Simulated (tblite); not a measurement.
# BGePH6 (SMILES B[PH][GeH3]) at GFN1-xTB

What is the energy difference between two shapes of BGePH6 at GFN1-xTB? 

The results are computed with tblite 0.8.0.

26 further runs of the same task are left out: 26 set aside as unsound or not needed.

## 1. The system as given

BGePH6 has 9 atoms, charge 0, and is taken as a singlet. SMILES: `B[PH][GeH3]`. The shape was relaxed beforehand at GFN1-xTB.

Bond lengths: B1–P2 1.873 Å, P2–Ge3 2.259 Å, B1–H4 1.190 Å, B1–H5 1.186 Å, P2–H6 1.392 Å, Ge3–H7 1.488 Å, Ge3–H8 1.484 Å, Ge3–H9 1.485 Å. Some angles: B1–P2–Ge3 109.4°, B1–P2–H6 103.3°, Ge3–P2–H6 101.6°, P2–B1–H4 119.6°, P2–B1–H5 121.8°, P2–Ge3–H7 116.5°, P2–Ge3–H8 108.8°, P2–Ge3–H9 108.8°, H4–B1–H5 117.1°, H7–Ge3–H8 107.6°.

## 2. Vibrational wavenumbers at GFN1-xTB

Contents of geom.xyz:

```xyz
9

B     -0.785737     0.919013    -1.433164
P     -0.414627     0.939261     0.402787
Ge     0.499448    -1.037082     1.003918
H     -1.518363     0.091700    -1.875569
H     -0.521523     1.838612    -2.134228
H      0.680355     1.793606     0.498163
H      1.759175    -1.424378     0.313128
H     -0.492600    -2.115267     0.765701
H      0.793882    -1.005455     2.459254
```

Contents of script.py:

```python
import json
import numpy as np
from tblite.interface import Calculator
from tblite.interface import symbols_to_numbers
from ase.data import atomic_masses

symbols = list(map(str, np.loadtxt("geom.xyz", skiprows=2, usecols=0, dtype=str, ndmin=1)))
numbers = np.array(symbols_to_numbers(symbols))
positions = np.loadtxt("geom.xyz", skiprows=2, usecols=(1, 2, 3), ndmin=2) / 0.529177210903

calc = Calculator("GFN1-xTB", numbers, positions, charge=0, uhf=0)
calc.set("verbosity", 0)
calc.set("accuracy", 0.01)
wfn = calc.singlepoint()
h = 0.005  # bohr
n = positions.size
H, D = np.zeros((n, n)), np.zeros((n, 3))
for a in range(n):
    g, d = [], []
    for sign in (1, -1):
        x = positions.ravel().copy()
        x[a] += sign * h
        calc.update(x.reshape(-1, 3))
        y = calc.singlepoint()
        g.append(y.get('gradient').ravel())
        d.append(y.get('dipole'))
    H[a], D[a] = (g[0] - g[1]) / (2 * h), (d[0] - d[1]) / (2 * h)
mass = np.repeat(atomic_masses[numbers], 3)
H = (H + H.T) / 2 / np.sqrt(np.outer(mass, mass))
# project out translations and rotations
com = positions - atomic_masses[numbers] @ positions / atomic_masses[numbers].sum()
T = [np.tile(v, len(numbers)) for v in np.eye(3)] + [np.cross(com, v).ravel() for v in np.eye(3)]
U, sv, _ = np.linalg.svd((np.array(T) * np.sqrt(mass)).T)
Q = U[:, (sv > 1e-3 * sv.max()).sum():]
w, V = np.linalg.eigh(Q.T @ H @ Q)
freq = np.sign(w) * np.sqrt(np.abs(w)) * 5140.487
inten = (((Q @ V).T / np.sqrt(mass)) @ D) ** 2
inten = inten.sum(axis=1) * 974.88
print(f"E = {wfn.get('energy'):.8f} Eh, max gradient {np.abs(wfn.get('gradient')).max():.2e} Eh/bohr")
print("mode   frequency/cm^-1   IR/(km/mol)")
for i, (v, s) in enumerate(zip(freq, inten), 1):
    print(f"{i:4d} {v:14.2f} {s:14.3f}")
zpe = freq[freq > 0].sum() / 2 / 219474.63
print(f"imaginary modes: {(freq < -10).sum()}, zero-point energy {zpe:.6f} Eh = {zpe * 627.5095:.4f} kcal/mol")
out = {k: np.asarray(wfn.get(k)).tolist() for k in ("energy", "gradient", "charges", "dipole", "orbital-energies", "orbital-occupations")}
out.update(symbols=symbols, positions=(positions * 0.529177210903).tolist(), frequencies=freq.tolist(), intensities=inten.tolist(), zpe=zpe)
json.dump(out, open("results.json", "w"))
```

The run is started by

```bash
$ python script.py
```

The log of the run:

```text
E = -8.89951633 Eh, max gradient 2.61e-05 Eh/bohr
mode   frequency/cm^-1   IR/(km/mol)
   1          61.17          0.300
   2         100.72          2.097
   3         258.60         10.929
   4         405.71          7.777
   5         468.48         52.069
   6         497.94         68.653
   7         544.76         45.432
   8         677.35        143.052
   9         735.59         17.108
  10         784.26        270.816
  11         805.24        198.401
  12         857.80         91.270
  13         870.15         76.948
  14         879.54         98.123
  15        1191.60         92.918
  16        2176.36        423.405
  17        2207.53        393.201
  18        2216.98        269.303
  19        2251.34        453.146
  20        2487.93        174.914
  21        2536.71        177.130
imaginary modes: 0, zero-point energy 0.052434 Eh = 32.9027 kcal/mol
```

Wall time 1 s (1 thread of Intel Xeon at 2.50GHz (Skylake/Cascade Lake), shared host).

## 3. The distorted shape: energy and gradient at GFN1-xTB

Contents of start.xyz:

```xyz
9

B     -1.070834     1.022325    -1.117209
P     -0.924894     1.125435     0.716561
Ge     0.093756    -0.858745     1.193891
H     -1.652424     0.121235    -1.586819
H     -0.694254     1.893285    -1.798759
H      0.185336     1.938255     0.875521
H      1.581490    -1.428460     0.055370
H     -0.906684    -1.974905     1.172781
H      0.642086    -0.786695     2.590421
```

Contents of run.py:

```python
# GFN1-xTB energy and gradient with ASE
import json
import numpy as np
from ase.io import read
from tblite.ase import TBLite
from ase.units import kcal, mol as mol_
from ase.units import Debye

system = read("start.xyz")
start = system.get_positions()

system.calc = TBLite(
    method="GFN1-xTB",
    multiplicity=1,
    accuracy=0.1,
    spin_polarization=1.0,
    verbosity=0,
)
print(f"Potential energy: {system.get_potential_energy() / (kcal / mol_):.6f} kcal/mol")
print(f"Dipole: {np.linalg.norm(system.get_dipole_moment()) / Debye:.4f} D")
for a, q in zip(system, system.get_charges()):
    print(f"{a.symbol}{a.index + 1} {q:+.4f}")
print("Forces (eV/angstrom):")
for a, F in zip(system, system.get_forces()):
    print(f"{a.symbol:<2} {F[0]:11.6f} {F[1]:11.6f} {F[2]:11.6f}")
json.dump(dict(energy=system.get_potential_energy(), forces=system.get_forces().tolist(), dipole=system.get_dipole_moment().tolist(), charges=system.get_charges().tolist(),
               symbols=system.get_chemical_symbols(), start=start.tolist(), final=system.positions.tolist()), open("results.json", "w"))
```

The run is started by

```bash
$ python run.py
```

The log of the run:

```text
Potential energy: -5562.555428 kcal/mol
Dipole: 1.4445 D
B1 +0.1920
P2 -0.0369
Ge3 +0.1019
H4 -0.0649
H5 -0.0679
H6 +0.0526
H7 -0.0948
H8 -0.0396
H9 -0.0425
Forces (eV/angstrom):
B     0.170345    0.029202   -0.240636
P     0.312475   -0.563405    0.881716
Ge    1.392266   -0.473085   -1.010516
H    -0.295036   -0.224731   -0.301595
H     0.038910    0.248107   -0.405145
H     0.004434    0.233528    0.009251
H    -1.954157    0.673901    1.543591
H     0.253236    0.126349   -0.144357
H     0.077527   -0.049865   -0.332309
```

It took 0.99 s on 1 thread of Intel Xeon at 2.50GHz (Skylake/Cascade Lake), shared host; peak memory 0.09 GiB.

## 4. Outcome

At GFN1-xTB:

| quantity | value |
| --- | --- |
| first shape: total energy | -8.89952 Eh |
| first shape: dipole moment | 0.93 D |
| first shape: HOMO energy | -11.61 eV |
| first shape: LUMO energy | -8.26 eV |
| first shape: HOMO–LUMO gap | 3.35 eV |
| first shape: largest force on an atom | 0.002 eV/Å |
| first shape: lowest harmonic wavenumber | 61 cm⁻¹ |
| first shape: highest harmonic wavenumber | 2537 cm⁻¹ |
| first shape: zero-point energy | 137.7 kJ/mol |
| distorted shape: total energy | -8.86450 Eh |
| distorted shape: dipole moment | 1.44 D |
| distorted shape: largest force on an atom | 2.580 eV/Å |
| energy change with the atoms displaced | 0.953 eV |

What this shows: With the atoms displaced the energy rises by 0.95 eV (91.9 kJ/mol). All 21 modes (first shape) are real, so the shape is a minimum at this level. Mulliken charges (first shape) run from -0.07 on H5 to +0.19 on B1. Mulliken charges (distorted shape) run from -0.09 on H7 to +0.19 on B1.
